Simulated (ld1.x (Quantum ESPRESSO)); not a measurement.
# Pseudopotential generation for selenium: ultrasoft, PBE

Task: generate the file, and judge it by its errors in other configurations, its logarithmic derivatives, its ghosts and its cutoff.

The numbers are computed with ld1.x (Quantum ESPRESSO) 7.5 (PBE, scalar-relativistic, spin-unpolarised reference atom).

**1. Settings**

Typed settings, in words:

| Quantity | Value |
| --- | --- |
| element | selenium (Se, Z = 34) |
| type | ultrasoft |
| frozen core | [Ar] |
| valence charge | 16 |
| reference configuration | 3d10 4s2 4p4 |
| partial waves | 4s (bound): rcut 1.40, rcutus 1.90 bohr; 4s channel at 3.05 Ry: rcut 1.40, rcutus 1.90 bohr; 4p (bound): rcut 1.10, rcutus 1.30 bohr; 4p channel at 0.45 Ry: rcut 1.10, rcutus 1.30 bohr; 3d (bound): rcut 1.25, rcutus 1.35 bohr; 3d channel at -2.75 Ry: rcut 1.25, rcutus 1.35 bohr |
| local potential | all-electron potential smoothed inside 1.65 bohr (lloc = -1) |
| core correction | not asked for |
| augmentation charge | PSQ, inside the norm-conserving radii |

The outer shells as boxes (Hund's rule for the drawing; the calculation is spin-unpolarised):

```
[Ar] core
3d [↑↓][↑↓][↑↓][↑↓][↑↓]
4s [↑↓]
4p [↑↓][↑ ][↑ ]
```

An earlier all-electron run gives the scale for the radii.

All-electron outer shells of the reference configuration (PBE, scalar-relativistic, ld1.x):

```json
{"shell": "3s", "level (eV)": "-213.51", "outermost node (bohr)": "0.24", "outermost maximum (bohr)": "0.50"}
{"shell": "3p", "level (eV)": "-152.98", "outermost node (bohr)": "0.21", "outermost maximum (bohr)": "0.50"}
{"shell": "3d", "level (eV)": "-53.12", "outermost node (bohr)": "–", "outermost maximum (bohr)": "0.45"}
{"shell": "4s", "level (eV)": "-17.29", "outermost node (bohr)": "0.70", "outermost maximum (bohr)": "1.51"}
{"shell": "4p", "level (eV)": "-6.51", "outermost node (bohr)": "0.74", "outermost maximum (bohr)": "1.82"}
```

**2. Generation**

Input file Se.in:

```
 &input
   title='Se', zed=34., rel=1, dft='PBE', iswitch=3,
   config='[Ar] 3d10 4s2 4p4',
   nld=3, rlderiv=2.05, eminld=-6.0, emaxld=5.0, deld=0.02
 /
 &inputp
   pseudotype=3, tm=.true., lloc=-1, rcloc=1.65,
   nlcc=.false.,
   which_augfun='PSQ', rmatch_augfun_nc=.true.,
   file_pseudopw='Se.UPF', file_wfcaegen='ae.wfc', file_wfcncgen='nc.wfc', file_beta='beta', file_chi='chi', file_wfcusgen='us.wfc'
 /
6
4S  1  0   2.00   0.00  1.40  1.90  0.0
4S  1  0   0.00   3.05  1.40  1.90  0.0
4P  2  1   4.00   0.00  1.10  1.30  0.0
4P  2  1   0.00   0.45  1.10  1.30  0.0
3D  3  2  10.00   0.00  1.25  1.35  0.0
3D  3  2   0.00  -2.75  1.25  1.35  0.0
 &test
   configts(1)='3d10 4s2 4p4'
 /
```

Command:

```console
$ ld1.x < Se.in > Se.out
```

The output, Se.out (without the banner and most projector matrices):

```text
     Program LD1 v.7.5
     --------------------------- All-electron run ----------------------------

     Se
     scalar relativistic calculation

     atomic number is 34.00
     dft =PBE   lsd =0 sic =0 latt =0  beta=0.20 tr2=1.0E-14
     Exchange-correlation= PBE
                           (   1   4   3   4   0   0   0)
     mesh =1211 r(mesh) =  99.34906 a.u. xmin = -7.00 dx = 0.01250
     1 Ry =  13.60569312 eV, c = 137.03599908

     n l     nl                  e(Ry)          e(Ha)          e(eV)
     1 0     1S 1( 2.00)      -919.1109      -459.5554    -12505.1404
     2 0     2S 1( 2.00)      -118.1270       -59.0635     -1607.1992
     2 1     2P 1( 6.00)      -103.8987       -51.9494     -1413.6139
     3 0     3S 1( 2.00)       -15.6929        -7.8465      -213.5132
     3 1     3P 1( 6.00)       -11.2438        -5.6219      -152.9802
     3 2     3D 1(10.00)        -3.9046        -1.9523       -53.1252
     4 0     4S 1( 2.00)        -1.2706        -0.6353       -17.2871
     4 1     4P 1( 4.00)        -0.4786        -0.2393        -6.5114

     final scf error:  7.2E-15 reached in  37 iterations

     Etot =   -4859.930912 Ry,   -2429.965456 Ha,  -66122.728588 eV

     Ekin =    4959.210068 Ry,    2479.605034 Ha,   67473.490323 eV
     Encl =  -11716.142983 Ry,   -5858.071491 Ha, -159406.246009 eV
     Eh   =    2072.608841 Ry,    1036.304420 Ha,   28199.279851 eV
     Exc  =    -175.606838 Ry,     -87.803419 Ha,   -2389.252753 eV

     normalization and overlap integrals

     s(1S/1S) =  1.000000  <r> =   0.0441  <r2> =    0.0026  r(max) =   0.0287
     s(2S/2S) =  1.000000  <r> =   0.1959  <r2> =    0.0453  r(max) =   0.1651
     s(2P/2P) =  1.000000  <r> =   0.1711  <r2> =    0.0359  r(max) =   0.1318
     s(3S/3S) =  1.000000  <r> =   0.5740  <r2> =    0.3794  r(max) =   0.5021
     s(3P/3P) =  1.000000  <r> =   0.5896  <r2> =    0.4078  r(max) =   0.5021
     s(3D/3D) =  1.000000  <r> =   0.6306  <r2> =    0.4978  r(max) =   0.4544
     s(4S/4S) =  1.000000  <r> =   1.7954  <r2> =    3.7077  r(max) =   1.5085
     s(4P/4P) =  1.000000  <r> =   2.3024  <r2> =    6.2781  r(max) =   1.8196

     ------------------------ End of All-electron run ------------------------

     --------------------- Generating US pseudopotential ---------------------

      Generating local potential from pseudized AE potential:
      Matching radius rcloc =   1.6500

      Local pseudo, rcloc= 1.646 Estimated cut-off energy=     9.07 Ry
      Wfc-us  4S rcutus= 1.913  Estimated cut-off energy=    13.14 Ry
      Wfc-us  4S rcutus= 1.913  Estimated cut-off energy=    26.59 Ry
      Wfc-us  4P rcutus= 1.315  Estimated cut-off energy=    40.30 Ry
      Wfc-us  4P rcutus= 1.315  Estimated cut-off energy=    41.31 Ry
      Wfc-us  3D rcutus= 1.348  Estimated cut-off energy=    66.78 Ry
      Wfc-us  3D rcutus= 1.348  Estimated cut-off energy=   110.93 Ry

     Q pseudized with Bessel functions
     Expected ecutrho=     283.2079 due to l1=  2   l2=  2

     ------------------- End of pseudopotential generation -------------------

     [... the all-electron block is printed once more ...]


     Computing logarithmic derivative in   2.04912
     Computing logarithmic derivative in   2.04912
     Computing the partial wave expansion
     R is outside the sphere for l=    0 j= 0.00
     R is outside the sphere for l=    0 j= 0.00
     R is outside the sphere for l=    1 j= 0.00
     R is outside the sphere for l=    1 j= 0.00
     R is outside the sphere for l=    2 j= 0.00
     R is outside the sphere for l=    2 j= 0.00

     ---------------------- Testing the pseudopotential ----------------------

     Se
     scalar relativistic calculation

     atomic number is 34.00   valence charge is 16.00
     dft =PBE   lsd =0 sic =0 latt =0  beta=0.20 tr2=1.0E-14
     mesh =1211 r(mesh) =  99.34906 xmin = -7.00 dx = 0.01250

     n l     nl             e AE (Ry)        e PS (Ry)    De AE-PS (Ry)
     3 2     3D   1(10.00)       -3.90463       -3.90463        0.00000
     1 0     4S   1( 2.00)       -1.27058       -1.27058        0.00000
     2 1     4P   1( 4.00)       -0.47858       -0.47858        0.00000

     eps = 2.1E-16  iter =  4

     Etot =   -4859.930912 Ry,   -2429.965456 Ha,  -66122.728588 eV
     Etotps =  -260.499254 Ry,    -130.249627 Ha,   -3544.272907 eV

     Ekin =      40.073350 Ry,      20.036675 Ha,     545.225707 eV
     Encl =    -522.507913 Ry,    -261.253957 Ha,   -7109.082321 eV
     Ehrt =     225.448901 Ry,     112.724450 Ha,    3067.388558 eV
     Ecxc =     -27.863988 Ry,     -13.931994 Ha,    -379.108870 eV
     Epseu=      24.350396 Ry,      12.175198 Ha,     331.304019 eV

     ---------------------- End of pseudopotential test ----------------------
```

Run time: 3.1 s. Hardware: 1 thread of Neoverse-V1, shared host. (Generation and the later configuration tests together.)

All-electron and pseudo partial waves u(r) = r·R(r), from the program's wave files:

```
r (bohr)   3d AE   3d PS    4p AE   4p PS
   0.095  0.1943  0.0034   0.1886  0.0007
   0.190  0.6578  0.0257   0.0461  0.0034
   0.285  1.0302  0.0801  -0.1779  0.0099
   0.380  1.2154  0.1692  -0.2973  0.0227
   0.475  1.2484  0.2846  -0.2989  0.0445
   0.570  1.1882  0.4090  -0.2211  0.0775
   0.665  1.0815  0.5206  -0.1024  0.1230
   0.760  0.9574  0.6003   0.0302  0.1807
   0.855  0.8322  0.6358   0.1606  0.2487
   0.950  0.7145  0.6256   0.2800  0.3238
   1.045  0.6080  0.5779   0.3843  0.4014
   1.140  0.5143  0.5082   0.4721  0.4765
   1.235  0.4330  0.4327   0.5440  0.5444
   1.330  0.3635  0.3635   0.6008  0.6008
   1.425  0.3044  0.3044   0.6441  0.6441
   1.520  0.2544  0.2544   0.6752  0.6752
   1.615  0.2122  0.2122   0.6958  0.6958
   1.710  0.1768  0.1768   0.7073  0.7073
   1.805  0.1471  0.1471   0.7110  0.7110
   1.900  0.1223  0.1223   0.7083  0.7083
   1.995  0.1016  0.1016   0.7003  0.7003
   2.090  0.0843  0.0843   0.6880  0.6880
   2.185  0.0699  0.0699   0.6723  0.6723
   2.280  0.0580  0.0580   0.6540  0.6540
   2.375  0.0480  0.0480   0.6336  0.6336
   2.470  0.0398  0.0398   0.6118  0.6118
```

**3. Transferability test**

Input file Se.test.in:

```
 &input
   title='Se', zed=34., rel=1, dft='PBE', iswitch=2,
   config='[Ar] 3d10 4s2 4p4'
 /
 &test
   file_pseudo='Se.UPF', nconf=8,
   configts(1)='3d10 4s2 4p4',
   configts(2)='3d10 4s2 4p3',
   configts(3)='3d10 4s2 4p2',
   configts(4)='3d10 4s2 4p1',
   configts(5)='3d10 4s2 4p3.5',
   configts(6)='3d10 4s2 4p0',
   configts(7)='3d9 4s2 4p5',
   configts(8)='3d9 4s2 4p4'
 /
```

Command:

```console
$ ld1.x < Se.test.in > Se.test.out
```

Se.test.out, the pseudopotential blocks, each with the warnings that came before it:

```text
     ---------------------- Testing the pseudopotential ----------------------

     Se
     scalar relativistic calculation

     atomic number is 34.00   valence charge is 16.00
     dft =PBE   lsd =0 sic =0 latt =0  beta=0.20 tr2=1.0E-14
     mesh =1211 r(mesh) =  99.34906 xmin = -7.00 dx = 0.01250

     n l     nl             e AE (Ry)        e PS (Ry)    De AE-PS (Ry)
     3 2     3D   1(10.00)       -3.90463       -3.90463        0.00000
     1 0     4S   1( 2.00)       -1.27058       -1.27058        0.00000
     2 1     4P   1( 4.00)       -0.47858       -0.47858        0.00000

     eps = 2.2E-16  iter =  4

     Etot =   -4859.930912 Ry,   -2429.965456 Ha,  -66122.728588 eV
     Etotps =  -260.499254 Ry,    -130.249627 Ha,   -3544.272907 eV

     Ekin =      40.073350 Ry,      20.036675 Ha,     545.225706 eV
     Encl =    -522.507913 Ry,    -261.253957 Ha,   -7109.082321 eV
     Ehrt =     225.448901 Ry,     112.724450 Ha,    3067.388558 eV
     Ecxc =     -27.863988 Ry,     -13.931994 Ha,    -379.108870 eV
     Epseu=      24.350396 Ry,      12.175198 Ha,     331.304019 eV

     ---------------------- End of pseudopotential test ----------------------

     ---------------------- Testing the pseudopotential ----------------------

     Se
     [...]
     n l     nl             e AE (Ry)        e PS (Ry)    De AE-PS (Ry)
     3 2     3D   1(10.00)       -4.67522       -4.68193        0.00672  !
     1 0     4S   1( 2.00)       -1.97407       -1.97381       -0.00026
     2 1     4P   1( 3.00)       -1.13236       -1.13264        0.00028

     eps = 7.9E-15  iter = 12

     Etot =   -4859.133820 Ry,   -2429.566910 Ha,  -66111.883602 eV
     Etotps =  -259.701939 Ry,    -129.850969 Ha,   -3533.424882 eV
     dEtot_ae =       0.797092 Ry
     dEtot_ps =       0.797315 Ry,   Delta E=      -0.000223 Ry

     [...]
     ---------------------- End of pseudopotential test ----------------------

     BEWARE! Errors in PS-KS equations
     Warning: n=1, l=0 expected 0 nodes, found 1
     Warning: n=2, l=1 expected 0 nodes, found 1
     Warning: n=3, l=2 expected 0 nodes, found 1
     ---------------------- Testing the pseudopotential ----------------------

     Se
     [...]
     n l     nl             e AE (Ry)        e PS (Ry)    De AE-PS (Ry)
     3 2     3D   1(10.00)       -5.57233       -5.57233        0.00000
     1 0     4S   1( 2.00)       -2.76610       -2.76467       -0.00143
     2 1     4P   1( 2.00)       -1.87154       -1.87417        0.00263

     eps = 6.7E-23  iter =  4

     Etot =   -4857.638255 Ry,   -2428.819128 Ha,  -66091.535400 eV
     Etotps =   -65.001006 Ry,     -32.500503 Ha,    -884.383745 eV
     dEtot_ae =       2.292657 Ry
     dEtot_ps =     195.498248 Ry,   Delta E=    -193.205591 Ry

     [...]
     ---------------------- End of pseudopotential test ----------------------

     BEWARE! Errors in PS-KS equations
     ---------------------- Testing the pseudopotential ----------------------

     Se
     [...]
     n l     nl             e AE (Ry)        e PS (Ry)    De AE-PS (Ry)
     3 2     3D   1(10.00)       -6.57383       -6.57383        0.00000
     1 0     4S   1( 2.00)       -3.62504       -3.62653        0.00149
     2 1     4P   1( 1.00)       -2.67637       -2.69159        0.01522  !

     eps = 6.1E-23  iter =  4

     Etot =   -4855.369484 Ry,   -2427.684742 Ha,  -66060.667194 eV
     Etotps =   -75.682943 Ry,     -37.841472 Ha,   -1029.718904 eV
     dEtot_ae =       4.561428 Ry
     dEtot_ps =     184.816310 Ry,   Delta E=    -180.254882 Ry

     [...]
     ---------------------- End of pseudopotential test ----------------------

     ---------------------- Testing the pseudopotential ----------------------

     Se
     [...]
     n l     nl             e AE (Ry)        e PS (Ry)    De AE-PS (Ry)
     3 2     3D   1(10.00)       -4.27213       -4.27462        0.00249
     1 0     4S   1( 2.00)       -1.60936       -1.60924       -0.00012
     2 1     4P   1( 3.50)       -0.79310       -0.79318        0.00008

     eps = 1.3E-16  iter =  9

     Etot =   -4859.614169 Ry,   -2429.807084 Ha,  -66118.419074 eV
     Etotps =  -260.182443 Ry,    -130.091222 Ha,   -3539.962476 eV
     dEtot_ae =       0.316743 Ry
     dEtot_ps =       0.316811 Ry,   Delta E=      -0.000067 Ry

     [...]
     ---------------------- End of pseudopotential test ----------------------

     BEWARE! Errors in PS-KS equations
     ---------------------- Testing the pseudopotential ----------------------

     Se
     [...]
     n l     nl             e AE (Ry)        e PS (Ry)    De AE-PS (Ry)
     3 2     3D   1(10.00)       -7.66598       -7.66598        0.00000
     1 0     4S   1( 2.00)       -4.53649       -4.54806        0.01157  !
     2 1     4P   1( 0.00)       -3.53323       -3.53323        0.00000

     eps = 8.3E-23  iter =  4

     Etot =   -4852.269044 Ry,   -2426.134522 Ha,  -66018.483566 eV
     Etotps =   -85.755899 Ry,     -42.877949 Ha,   -1166.768444 eV
     dEtot_ae =       7.661868 Ry
     dEtot_ps =     174.743355 Ry,   Delta E=    -167.081487 Ry

     [...]
     ---------------------- End of pseudopotential test ----------------------

     BEWARE! Errors in PS-KS equations
     ---------------------- Testing the pseudopotential ----------------------

     Se
     [...]
     n l     nl             e AE (Ry)        e PS (Ry)    De AE-PS (Ry)
     3 2     3D   1( 9.00)       -4.75108       -4.75108        0.00000
     1 0     4S   1( 2.00)       -1.43513       -0.43463       -1.00050  !
     2 1     4P   1( 5.00)       -0.57288       -0.18278       -0.39010  !

     eps = 5.3E-29  iter =  7

     Etot =   -4856.133039 Ry,   -2428.066519 Ha,  -66071.055886 eV
     Etotps =   -44.542911 Ry,     -22.271455 Ha,    -606.037171 eV
     dEtot_ae =       3.797874 Ry
     dEtot_ps =     215.956343 Ry,   Delta E=    -212.158470 Ry

     [...]
     ---------------------- End of pseudopotential test ----------------------

     BEWARE! Errors in PS-KS equations
     ---------------------- Testing the pseudopotential ----------------------

     Se
     [...]
     n l     nl             e AE (Ry)        e PS (Ry)    De AE-PS (Ry)
     3 2     3D   1( 9.00)       -5.56130       -5.56130        0.00000
     1 0     4S   1( 2.00)       -2.17655       -2.19217        0.01562  !
     2 1     4P   1( 4.00)       -1.26842       -1.31677        0.04835  !

     eps = 6.9E-25  iter =  4

     Etot =   -4855.220307 Ry,   -2427.610154 Ha,  -66058.637544 eV
     Etotps =   -59.703127 Ry,     -29.851564 Ha,    -812.302425 eV
     dEtot_ae =       4.710605 Ry
     dEtot_ps =     200.796127 Ry,   Delta E=    -196.085522 Ry

     [...]
     ---------------------- End of pseudopotential test ----------------------
```

5 tests gave no usable energy difference (3d10 4s2 4p2; 3d10 4s2 4p1; 3d10 4s2 4p0; 3d9 4s2 4p5; others).

The tests as a table, with energies relative to 3d10 4s2 4p4. The frozen-core shift comes from a second all-electron run, not shown, with the core orbitals held at their reference shape; it is that run's ΔE less the relaxed one.

| valence configuration | charge | ΔE all-electron (eV) | error AE − PS (meV) | frozen-core shift (meV) |
| --- | --- | --- | --- | --- |
| 3d10 4s2 4p3 | +1 | 10.845 | -3.0 | +1.1 |
| 3d10 4s2 4p3.5 | +0.5 | 4.310 | -0.9 | +0.4 |

**4. Scattering by logarithmic derivatives**

Taken from the files of the generation run. The phase is arctan(r·u′/u) with u = r·R, unwrapped, with energies in Ry. A pole is an energy at which the radial function vanishes at the test radius. The pseudo phase is shifted by a multiple of π to meet the all-electron one at the reference energy. Levels narrower than the energy grid can be missing from the poles. The last column is the largest difference on the grid between −1 and +1 Ry.

| channel | radius (bohr) | reference (Ry) | poles AE | poles PS | window around the reference with phases within 0.05 rad (Ry) | largest difference near zero (rad) |
| --- | --- | --- | --- | --- | --- | --- |
| s | 2.05 | -1.27 | 0.67 | 0.67 | the whole range | 0.000 |
| p | 2.05 | -0.48 | 2.24 | -5.60, 2.25 | above -5.6 | 0.000 |
| d | 2.05 | -3.90 | -3.87, 4.94 | -3.87 | the whole range | 0.002 |

Phases (rad) along the scan:

```
E (Ry)    d AE    d PS    s AE    s PS
 -6.00   1.368   1.368   1.327   1.326
 -5.48   1.357   1.357   1.308   1.308
 -4.96   1.342   1.342   1.284   1.284
 -4.44   1.315   1.315   1.253   1.252
 -3.92  -0.993  -0.993   1.209   1.208
 -3.40  -1.795  -1.795   1.141   1.140
 -2.88  -1.829  -1.829   1.024   1.023
 -2.36  -1.858  -1.858   0.776   0.776
 -1.84  -1.891  -1.891   0.131   0.130
 -1.32  -1.934  -1.934  -0.813  -0.813
 -0.80  -1.993  -1.993  -1.242  -1.242
 -0.28  -2.083  -2.083  -1.421  -1.421
  0.24  -2.235  -2.235  -1.517  -1.518
  0.76  -2.530  -2.528  -1.581  -1.581
  1.28  -3.123  -3.116  -1.629  -1.629
  1.80  -3.830  -3.821  -1.670  -1.670
  2.32  -4.231  -4.224  -1.709  -1.709
  2.84  -4.429  -4.423  -1.750  -1.750
  3.36  -4.542  -4.537  -1.797  -1.797
  3.88  -4.615  -4.610  -1.855  -1.856
  4.40  -4.668  -4.663  -1.936  -1.939
  4.92  -4.711  -4.705  -2.061  -2.071
```

**5. Cutoff and ghost test in a Bessel basis**

This step uses the generator's waves and projectors in a separate script. Basis: spherical Bessel functions vanishing at 20 bohr, q² up to the cutoff; potential fixed at the reference.

All-electron valence levels (Ry): 4s -1.2706, 4p -0.4786, 3d -3.9046. The lowest levels of each channel (Ry) by cutoff; the last column sums, over occupied levels, occupation times the distance from the level at 400 Ry. A positive value at high cutoff is not a bound level.

```
cutoff (Ry)     s #1     p #1     p #2     d #1    f #1  Σ f·Δε (mRy)
          8  -1.2698  -0.4899   0.0279  -0.7619  0.1158       31474.0
         18  -1.2705  -0.4923   0.0278  -3.1976  0.1158        7125.6
         40  -1.2706  -4.5541  -0.4784  -3.8761  0.1158         285.9
         60  -1.2706  -5.1757  -0.4785  -3.9035  0.1158          12.0
         70  -1.2706  -5.1782  -0.4786  -3.9038  0.1158           8.2
        110  -1.2706  -5.2118  -0.4786  -3.9045  0.1158           1.0
        140  -1.2706  -5.2161  -0.4786  -3.9046  0.1158           0.4
        180  -1.2706  -5.2182  -0.4786  -3.9046  0.1158           0.2
        400  -1.2706  -5.2207  -0.4786  -3.9046  0.1158           0.0
```

The sum stays within 10 mRy from 70 Ry and within 1 mRy from 140 Ry. The sum leaves out empty levels, which can need more. Ghost test: ghost state, bound below the all-electron valence or empty levels of the same l: p at -71.0 eV.

**6. Results**

| quantity | value |
| --- | --- |
| cutoffs for 10 and 1 mRy, occupied levels | 70 Ry and 140 Ry |
| bound ghosts | p at -71.03 eV |
| largest test error (AE − PS) | -3.0 meV, for 3d10 4s2 4p3 (5 tests unsolved) |
| largest phase difference near zero energy, channels read | 0.002 rad |
| lowest eigenvalue of the overlap (Bessel basis) | 0.188 (d) |
| density cutoff estimated by the generator | 283 Ry |

What this shows: A bound ghost (p) makes it unfit for use: electrons can fall into a state that the atom doesn't have. By total energies transferability is very good where solved: the largest error is 3.0 meV on 10.8 eV, for 3d10 4s2 4p3. Atomic tests can pass in spite of a ghost, since they solve only for the levels asked. Of the tests 5 gave no usable energy difference, which is a warning in itself. It counts as of middling hardness, with 70 Ry needed at the looser tolerance. The slowest occupied level is 3d: taken alone it needs 70 Ry to come within 1 mRy, against 35 Ry for 4p. Near zero energy the phases of the channels with partial waves agree within 0.002 rad. These are tests on the free atom; a crystal test is still owed.
